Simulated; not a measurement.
# Li: what the sphere radii change

How much do the results for Li depend on the sphere radii?

Program: an electronic-structure code. Level of theory: DFT, PBE, all-electron LAPW, scalar-relativistic. These are calculated values, not measurements.

1 further run of the same task is left out (set aside as unsound or not needed).

**1. Starting point**

The structure is hexagonal, space group P6_3/mmc (No. 194). The conventional cell has a = 3.054 Å, b = 3.054 Å, c = 4.995 Å, α = 90.00°, β = 90.00°, γ = 120.00°. Li (site symmetry -6m2) has 12 Li at 3.05 to 3.06 Å as nearest neighbours.

Coordinates:

```
CELL_PARAMETERS angstrom
3.05442 0.00000 0.00000
-1.52721 2.64521 0.00000
0.00000 0.00000 4.99520
ATOMIC_POSITIONS crystal
Li 0.33333 0.66667 0.25000
Li 0.66667 0.33333 0.75000
```

The cell was relaxed by PAW from a hypothetical start (hcp type); it needn't be the stable phase of this composition.

Atoms are numbered in the order of the input: Li1, Li2.

**2. With all sphere radii typed as 0.854 Å**

Contents of input.yaml:

```yaml
crystal:
  lattice:
    - [3.0544211484, 0.0, 0.0]
    - [-1.5272105742, 2.6452063084, 0.0]
    - [0.0, 0.0, 4.9952014055]
  atoms:
    - { symbol: Li, position: [0.3333333333, 0.6666666667, 0.25] }
    - { symbol: Li, position: [0.6666666667, 0.3333333333, 0.75] }
kpoints:
  mp_grid: { grid: [16, 16, 9] }
scf:
  occupations: { method: fermi_dirac, width: 0.05 }
hamiltonian:
  xc: pbe
  pseudopotentials:
    kind: all_electron
    lapw: { basis_error: 0.00025, muffin_tin_radii: { Li: 0.854 } }
output:
  forces: true
  stress: true
  eigenvalues: true
```

Launch:

```console
> dft run input.yaml --threads 1 --pin off --max-ram 2048MiB --backend cpu --events-out ev --progress --plain --runs-dir out
```

The log of the run, cut to the lines that bear on the results:

```text
LAPW: plane waves up to 9.979 Å⁻¹, error target 2.5e-4 eV per atom; small_component_spin mean_spin; Li in spheres of 0.854 Å, 3 of its electrons in bands, Dirac shells []
[...]
Pseudopotentials: kind: all_electron
Pseudopotential: Li, LAPW, valence charge 3, Koelling and Harmon's equation, gaussian nucleus
Functional definition: PBE
[...]
Crystal: 2 atoms, lattice volume = 40.359 Å³
Basis set: ecut = 379.41632396284643 eV, 687 PW (Γ), exchange–correlation at level 2
Bands: 7, of which v1, the nominal top of the filled ones, is band 3 counted from 1 (2 counted from 0)
Symmetry: 24 space group operations
Space group: P63/mmc (ITA 194), of the structure as read, at distance tolerance 3.4e-5 Å
k-points: 150 of 2304
[...]
SCF iter   1: F=—  HF=-409.381979 eV  |F-HF|=—  |Δ(HF+E_count)|=         —  Δρ=3.12e-3  dr2=5.41e-3  ethr=9.08e-5  ⟨swp⟩=3.3  Hψ=8021  notcnv=0
[...]
SCF iter   4: F=-409.380228 eV  HF=-409.380228 eV  |F-HF|=3.71e-8  |Δ(HF+E_count)|=   2.05e-5  Δρ=3.64e-6  dr2=4.13e-9  ethr=3.92e-7  ⟨swp⟩=2.0  Hψ=2437  notcnv=0
[...]
SCF converged after 4 iterations
Free energy (F): -409.380228 eV
[...]
E sigma→0 (E₀):  -409.376753 eV
Entropy (-TS):   -0.006951 eV (-3.476 meV/atom)
Fermi energy:    0.913913 eV
[...]
--- Forces (eV/Å), atoms counted from 1 ---
  atom   1  Li    -0.00000000     0.00000000     0.00000000
  atom   2  Li    -0.00000000    -0.00000000     0.00000000
[...]
--- Stress (GPa, compression-positive) ---
        0.018397      -0.000000       0.000000
       -0.000000       0.018397       0.000000
        0.000000       0.000000       0.045881
  P = ⅓ Tr σ = 0.0276 GPa (0.276 kbar)
--- Band table (eV; the first three rows and the last of 150) ---
  k-point 0: bands = ["-45.5828", "-45.5646", "-2.6562", "0.8966", "3.8310", "13.4320", "13.4320"]
[...]
```

Wall time 12 s (1 thread of Arm Neoverse V1, shared host).

Result: pressure 0.03 GPa; no gap.

**3. With all sphere radii typed as 1.024 Å**

Edit input.yaml of step 2 so:

```diff
@@ -16,3 +16,3 @@
     kind: all_electron
-    lapw: { basis_error: 0.00025, muffin_tin_radii: { Li: 0.854 } }
+    lapw: { basis_error: 0.00025, muffin_tin_radii: { Li: 1.024 } }
 output:
```

Launch:

```console
> dft run input.yaml --threads 1 --pin off --max-ram 2048MiB --backend cpu --events-out ev --progress --plain --runs-dir out
```

The log of the run, cut to the lines that bear on the results:

```text
LAPW: plane waves up to 8.055 Å⁻¹, error target 2.5e-4 eV per atom; small_component_spin mean_spin; Li in spheres of 1.024 Å, 3 of its electrons in bands, Dirac shells []
[...]
Pseudopotentials: kind: all_electron
Pseudopotential: Li, LAPW, valence charge 3, Koelling and Harmon's equation, gaussian nucleus
Functional definition: PBE
[...]
Crystal: 2 atoms, lattice volume = 40.359 Å³
Basis set: ecut = 247.22341599014163 eV, 361 PW (Γ), exchange–correlation at level 2
Bands: 7, of which v1, the nominal top of the filled ones, is band 3 counted from 1 (2 counted from 0)
Symmetry: 24 space group operations
Space group: P63/mmc (ITA 194), of the structure as read, at distance tolerance 3.4e-5 Å
k-points: 150 of 2304
[...]
SCF iter   1: F=—  HF=-409.382072 eV  |F-HF|=—  |Δ(HF+E_count)|=         —  Δρ=2.99e-3  dr2=4.78e-3  ethr=8.05e-5  ⟨swp⟩=3.5  Hψ=7815  notcnv=0
[...]
SCF iter   4: F=-409.380297 eV  HF=-409.380297 eV  |F-HF|=6.11e-8  |Δ(HF+E_count)|=   2.05e-5  Δρ=4.99e-6  dr2=1.08e-8  ethr=4.81e-7  ⟨swp⟩=2.0  Hψ=2437  notcnv=0
[...]
SCF converged after 4 iterations
Free energy (F): -409.380297 eV
[...]
E sigma→0 (E₀):  -409.376822 eV
Entropy (-TS):   -0.006951 eV (-3.476 meV/atom)
Fermi energy:    0.913954 eV
[...]
--- Forces (eV/Å), atoms counted from 1 ---
  atom   1  Li     0.00000000     0.00000000     0.00000000
  atom   2  Li     0.00000000    -0.00000000     0.00000000
[...]
--- Stress (GPa, compression-positive) ---
        0.017608      -0.000000       0.000000
        0.000000       0.017608       0.000000
        0.000000       0.000000       0.044989
  P = ⅓ Tr σ = 0.0267 GPa (0.267 kbar)
--- Band table (eV; the first three rows and the last of 150) ---
  k-point 0: bands = ["-45.5829", "-45.5646", "-2.6561", "0.8967", "3.8311", "13.4320", "13.4320"]
[...]
```

Run time: 6.9 s. Hardware: 1 thread of Arm Neoverse V1, shared host.

Result: pressure 0.03 GPa; no gap.

**4. With all sphere radii typed as 1.195 Å**

Edit input.yaml of step 3 so:

```diff
@@ -16,3 +16,3 @@
     kind: all_electron
-    lapw: { basis_error: 0.00025, muffin_tin_radii: { Li: 1.024 } }
+    lapw: { basis_error: 0.00025, muffin_tin_radii: { Li: 1.195 } }
 output:
```

Launch:

```console
> dft run input.yaml --threads 1 --pin off --max-ram 2048MiB --backend cpu --events-out ev --progress --plain --runs-dir out
```

The log of the run, cut to the lines that bear on the results:

```text
LAPW: plane waves up to 6.663 Å⁻¹, error target 2.5e-4 eV per atom; small_component_spin mean_spin; Li in spheres of 1.195 Å, 3 of its electrons in bands, Dirac shells []
[...]
Pseudopotentials: kind: all_electron
Pseudopotential: Li, LAPW, valence charge 3, Koelling and Harmon's equation, gaussian nucleus
Functional definition: PBE
[...]
Crystal: 2 atoms, lattice volume = 40.359 Å³
Basis set: ecut = 169.16582237190912 eV, 197 PW (Γ), exchange–correlation at level 2
Bands: 7, of which v1, the nominal top of the filled ones, is band 3 counted from 1 (2 counted from 0)
Symmetry: 24 space group operations
Space group: P63/mmc (ITA 194), of the structure as read, at distance tolerance 3.4e-5 Å
k-points: 150 of 2304
[...]
SCF iter   1: F=—  HF=-409.382078 eV  |F-HF|=—  |Δ(HF+E_count)|=         —  Δρ=2.73e-3  dr2=3.71e-3  ethr=6.28e-5  ⟨swp⟩=3.8  Hψ=8584  notcnv=0
[...]
SCF iter   4: F=-409.380306 eV  HF=-409.380306 eV  |F-HF|=4.50e-8  |Δ(HF+E_count)|=   1.37e-5  Δρ=5.76e-6  dr2=1.71e-8  ethr=4.84e-7  ⟨swp⟩=2.0  Hψ=2437  notcnv=0
[...]
SCF converged after 4 iterations
Free energy (F): -409.380306 eV
[...]
E sigma→0 (E₀):  -409.376830 eV
Entropy (-TS):   -0.006951 eV (-3.476 meV/atom)
Fermi energy:    0.913973 eV
[...]
--- Forces (eV/Å), atoms counted from 1 ---
  atom   1  Li     0.00000000     0.00000000     0.00000000
  atom   2  Li     0.00000000    -0.00000000     0.00000000
[...]
--- Stress (GPa, compression-positive) ---
        0.017890      -0.000000       0.000000
       -0.000000       0.017890       0.000000
        0.000000       0.000000       0.045267
  P = ⅓ Tr σ = 0.0270 GPa (0.270 kbar)
--- Band table (eV; the first three rows and the last of 150) ---
  k-point 0: bands = ["-45.5830", "-45.5648", "-2.6561", "0.8967", "3.8311", "13.4321", "13.4321"]
[...]
```

Run time: 4.3 s. Hardware: 1 thread of Arm Neoverse V1, shared host.

Result: pressure 0.03 GPa; no gap.

**5. The sweep in one table**

| sphere radius (Å) | energy from the first row (meV/atom) | pressure (GPa) | SCF cycles, all passes | time |
| --- | --- | --- | --- | --- |
| all sphere radii typed as 0.854 Å | 0.00 | 0.03 | 4 | 12 s |
| all sphere radii typed as 1.024 Å | -0.03 | 0.03 | 4 | 6.9 s |
| all sphere radii typed as 1.195 Å | -0.04 | 0.03 | 4 | 4.3 s |

Energies are those extrapolated to zero smearing.

**6. Outcome**

| quantity | value |
| --- | --- |
| largest change of energy from «all sphere radii typed as 0.854 Å» (zero smearing) | 0.0 meV/atom (all sphere radii typed as 1.195 Å) |

What this shows: Across the runs the energy spans 0.0 meV/atom. A complete basis would give the same answer for any radius, so the spread shows part of the basis error.
